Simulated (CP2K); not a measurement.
**C7H14 (cycloheptane) at GFN1-xTB**

Aim: the vertical ionisation energy of C7H14 (cycloheptane) at GFN1-xTB, from 2 runs. 

The results are computed with CP2K 2026.2.

1 further run of the same task is left out (it didn't finish).

### Step 1. The structure to begin with

The species is C7H14 (21 atoms), meant as a singlet with charge 0. SMILES: `C1CCCCCC1`. The shape is that of a GFN2-xTB optimisation. This is one conformer, not always the lowest.

Some bond lengths: C1–C2 1.528 Å, C2–C3 1.526 Å, C3–C4 1.528 Å, C4–C5 1.530 Å, C5–C6 1.531 Å, C1–C7 1.530 Å, C6–C7 1.532 Å, C1–H8 1.091 Å, C1–H9 1.093 Å, C2–H10 1.093 Å, C2–H11 1.093 Å, C3–H12 1.093 Å, C3–H13 1.093 Å, C4–H14 1.091 Å, C4–H15 1.093 Å, C5–H16 1.093 Å. Some angles: C1–C2–C3 114.6°, C2–C1–C7 112.7°, C2–C3–C4 114.5°, C3–C4–C5 112.7°, C4–C5–C6 114.9°, C5–C6–C7 115.5°, C1–C7–C6 115.0°, C1–C2–H10 108.9°, C1–C2–H11 108.6°, C3–C2–H10 108.1°.

### Step 2. Energy and forces at GFN1-xTB

Contents of molecule.xyz:

```xyz
21

C      1.304540     0.728650     0.482510
C      1.589600    -0.589140    -0.237360
C      0.489170    -1.638040    -0.100580
C     -0.894450    -1.168320    -0.548260
C     -1.534040    -0.189490     0.438400
C     -1.199630     1.284270     0.193360
C      0.244600     1.572130    -0.227990
H      1.004300     0.535880     1.513300
H      2.236400     1.299090     0.515960
H      2.515370    -1.015190     0.158690
H      1.756510    -0.379530    -1.297160
H      0.776180    -2.510340    -0.694200
H      0.428260    -1.961140     0.941950
H     -0.835430    -0.718810    -1.540340
H     -1.536350    -2.049600    -0.627600
H     -2.621200    -0.293030     0.395980
H     -1.230080    -0.470960     1.448550
H     -1.859850     1.677200    -0.584010
H     -1.421800     1.835160     1.110840
H      0.348570     1.420690    -1.304060
H      0.439340     2.630540    -0.037980
```

Contents of molecule.inp:

```
&GLOBAL
    PROJECT molecule
    RUN_TYPE ENERGY_FORCE
    PRINT_LEVEL MEDIUM
&END

&FORCE_EVAL
    METHOD QUICKSTEP
    &DFT
        CHARGE 0
        MULTIPLICITY 1
        ! Quickstep
        &QS
            METHOD XTB
            EPS_DEFAULT 1.0E-10
            &XTB
                GFN_TYPE TBLITE
                &TBLITE
                    METHOD GFN1
                &END
                CHECK_ATOMIC_CHARGES F
            &END
        &END
        ! isolated system
        &POISSON
            PERIODIC NONE
            POISSON_SOLVER ANALYTIC
        &END
        ! SCF settings
        &SCF
            SCF_GUESS ATOMIC
            EPS_SCF 1.0E-06
            MAX_SCF 150
            ADDED_MOS 4
            &DIAGONALIZATION
                ALGORITHM STANDARD
            &END
            &MIXING
                METHOD DIRECT_P_MIXING
                ALPHA 0.4
            &END
            &SMEAR ON
                METHOD FERMI_DIRAC
                ELECTRONIC_TEMPERATURE [K] 300
            &END
        &END
        ! extra output
        &PRINT
            &MOMENTS
                PERIODIC F
                REFERENCE COM
                MAX_MOMENT 1
            &END
            &MO ON
                ENERGIES T
                OCCUPATION_NUMBERS T
                NDIGITS 6
                &EACH
                    QS_SCF 0
                &END
                ADD_LAST NUMERIC
            &END
            &HIRSHFELD OFF
            &END
        &END
    &END
    ! atoms, cell and kinds
    &SUBSYS
        &CELL
            ABC [angstrom] 13.1 13.1 11.1
            PERIODIC NONE
        &END
        &TOPOLOGY
            COORD_FILE_NAME molecule.xyz
            COORD_FILE_FORMAT XYZ
            &CENTER_COORDINATES
            &END
        &END
    &END
    ! extra output
    &PRINT
        &FORCES ON
        &END
    &END
&END
```

Run with:

```console
$ OMP_NUM_THREADS=1 cp2k.psmp molecule.inp > molecule.out
```

The program printed, shortened:

```text
CP2K| version string:                                       CP2K version 2026.2
[...]
 GLOBAL| Method name                                                        CP2K
[...]
 GLOBAL| Run type                                                   ENERGY_FORCE
[...]
                             - Atoms:                                         21
[...]
                             - Spherical basis functions:                     56
[...]
 Number of electrons:                                                         42
[...]
  *** SCF run converged in     6 steps ***
[...]
  Fermi energy:                                                -0.16049580153101
[...]
 TB_DIPOLE| Moment [Debye]          0.01247329      -0.01344687      -0.00183906
 TB_DIPOLE| Derivative [a.u.]       0.00000000       0.00000000       0.00000000
[...]
 ENERGY| Total FORCE_EVAL ( QS ) energy [hartree]            -22.379389479485994
 FORCES| Atomic forces [hartree/bohr]
 FORCES|   Atom     x               y               z               |f|
 FORCES|      1  2.64399162E-04  9.98169932E-05  1.97861523E-03   1.99869672E-03
 FORCES|      2  8.83654256E-04  1.05903191E-04 -1.75870564E-03   1.97106719E-03
 FORCES|      3  1.52984910E-04 -1.06901742E-03  1.65552064E-03   1.97660093E-03
 FORCES|      4 -6.42069324E-04  1.56716339E-06 -1.90371810E-03   2.00907891E-03
 FORCES|      5 -3.50475521E-04 -3.43199667E-04  1.27598988E-03   1.36702937E-03
 FORCES|      6 -1.20739364E-05  3.85334696E-04  3.30315800E-06   3.85537960E-04
 FORCES|      7 -2.16198318E-04  5.76169840E-04 -1.13074089E-03   1.28735712E-03
 FORCES|      8 -1.63749914E-04 -3.55757448E-04  2.86676939E-03   2.89339664E-03
 FORCES|      9  1.06140552E-03  8.48484298E-04  7.42303208E-06   1.35888277E-03
 FORCES|     10  1.06763328E-03 -3.48514209E-04  7.10068325E-04   1.32872119E-03
 FORCES|     11  7.09867950E-04  7.43546881E-05 -2.02849730E-03   2.15040518E-03
 FORCES|     12  1.07242207E-04 -8.78347465E-04 -8.88217814E-04   1.25376475E-03
 FORCES|     13  1.78776856E-04 -1.02354437E-03  1.88846280E-03   2.15543406E-03
[...]
```

Run time: 0.28 s. Hardware: 1 thread of Arm Neoverse V1, shared host.

### Step 3. The doublet cation at the same level

molecule.xyz is that of step 2.

Contents of run.inp:

```
&global
    project_name run
    run_type ENERGY_FORCE
    print_level MEDIUM
&end

&force_eval
    method QS
    &dft
        charge 1
        multiplicity 2
        uks T
        ! Quickstep
        &qs
            method XTB
            eps_default 1.0E-10
            &xtb
                gfn_type TBLITE
                &tblite
                    method GFN1
                &end
                check_atomic_charges F
            &end
        &end
        &poisson
            periodic NONE
            poisson_solver ANALYTIC
        &end
        ! SCF settings
        &scf
            scf_guess ATOMIC
            eps_scf 1.0E-06
            max_scf 150
            added_mos 8
            &diagonalization
                algorithm STANDARD
            &end
            &mixing
                method DIRECT_P_MIXING
                alpha 0.4
            &end
            &smear ON
                method FERMI_DIRAC
                electronic_temperature [K] 300
            &end
        &end
        ! extra output
        &print
            &moments
                periodic F
                reference COM
                max_moment 1
            &end
            &mo ON
                energies T
                occupation_numbers T
                ndigits 6
                &each
                    qs_scf 0
                &end
                add_last NUMERIC
            &end
            &hirshfeld OFF
            &end
        &end
    &end
    ! atoms, cell and kinds
    &subsys
        &cell
            abc [angstrom] 13.1 13.1 11.1
            periodic NONE
        &end
        &topology
            coord_file_name molecule.xyz
            coord_file_format XYZ
            &center_coordinates
            &end
        &end
    &end
    &print
        &forces ON
        &end
    &end
&end
```

Run with:

```console
$ OMP_NUM_THREADS=1 cp2k.psmp -i run.inp -o run.out
```

The program printed, shortened:

```text
CP2K| version string:                                       CP2K version 2026.2
[...]
 GLOBAL| Method name                                                        CP2K
[...]
 GLOBAL| Run type                                                   ENERGY_FORCE
[...]
                             - Atoms:                                         21
[...]
                             - Spherical basis functions:                     56
[...]
 Number of electrons:                                                         21
[...]
  *** SCF run converged in    16 steps ***
[...]
  Fermi energy:                                                -0.64464646850724
[...]
 TB_DIPOLE| Moment [Debye]         -0.17171422       0.18122950       0.02929252
 TB_DIPOLE| Derivative [a.u.]       0.00000000       0.00000000       0.00000000
[...]
 ENERGY| Total FORCE_EVAL ( QS ) energy [hartree]            -21.831001935746052
 FORCES| Atomic forces [hartree/bohr]
 FORCES|   Atom     x               y               z               |f|
 FORCES|      1 -1.06653127E-02 -9.49388523E-04  3.52320151E-03   1.12722306E-02
 FORCES|      2  8.67813004E-04  1.68041214E-03 -1.07524268E-02   1.09174891E-02
 FORCES|      3  2.38301820E-05 -2.64984491E-03  1.05834167E-02   1.09101309E-02
 FORCES|      4  1.21356610E-03  1.11046478E-02 -1.98948440E-03   1.13465410E-02
 FORCES|      5  5.35661801E-03 -5.45643232E-04 -2.32363853E-03   5.86433108E-03
 FORCES|      6  4.55861793E-03 -4.58584793E-03 -8.79829937E-04   6.52572597E-03
 FORCES|      7  1.52998934E-04 -5.79902797E-03  1.51612496E-03   5.99589601E-03
 FORCES|      8  2.35528872E-04 -8.65681644E-04  2.68758936E-03   2.83337521E-03
 FORCES|      9  1.73779003E-03  6.87081229E-04 -3.39199480E-03   3.87267653E-03
 FORCES|     10 -3.48651665E-04 -1.74328167E-03  2.36365252E-03   2.95760751E-03
 FORCES|     11  1.88808223E-03  5.53412086E-04 -1.41305647E-03   2.42236414E-03
 FORCES|     12  1.35103332E-03  6.71552339E-04 -2.47099653E-03   2.89518522E-03
 FORCES|     13 -4.81799667E-04 -2.08179504E-03  1.18608425E-03   2.44393072E-03
[...]
```

Run time: 0.34 s. Hardware: 1 thread of Arm Neoverse V1, shared host.

### Step 4. What came out

At GFN1-xTB:

| quantity | value |
| --- | --- |
| singlet C7H14: total energy | -22.37939 Eh |
| singlet C7H14: dipole moment (from atomic charges alone) | 0.02 D |
| singlet C7H14: HOMO energy | -12.37 eV |
| singlet C7H14: LUMO energy | -3.49 eV |
| singlet C7H14: HOMO–LUMO gap | 8.88 eV |
| singlet C7H14: largest force on an atom | 0.150 eV/Å |
| doublet cation: total energy | -21.83100 Eh |
| doublet cation: HOMO energy (highest over α and β) | -17.55 eV |
| doublet cation: LUMO energy (lowest over α and β) | -17.54 eV |
| doublet cation: largest force on an atom | 0.583 eV/Å |
| vertical ionisation energy (to the doublet cation) | 14.922 eV |

In words: The vertical ionisation energy comes to 14.92 eV (344 kcal/mol). xTB total energies overstate such differences by several eV unless an empirical shift is taken off; none is applied here.
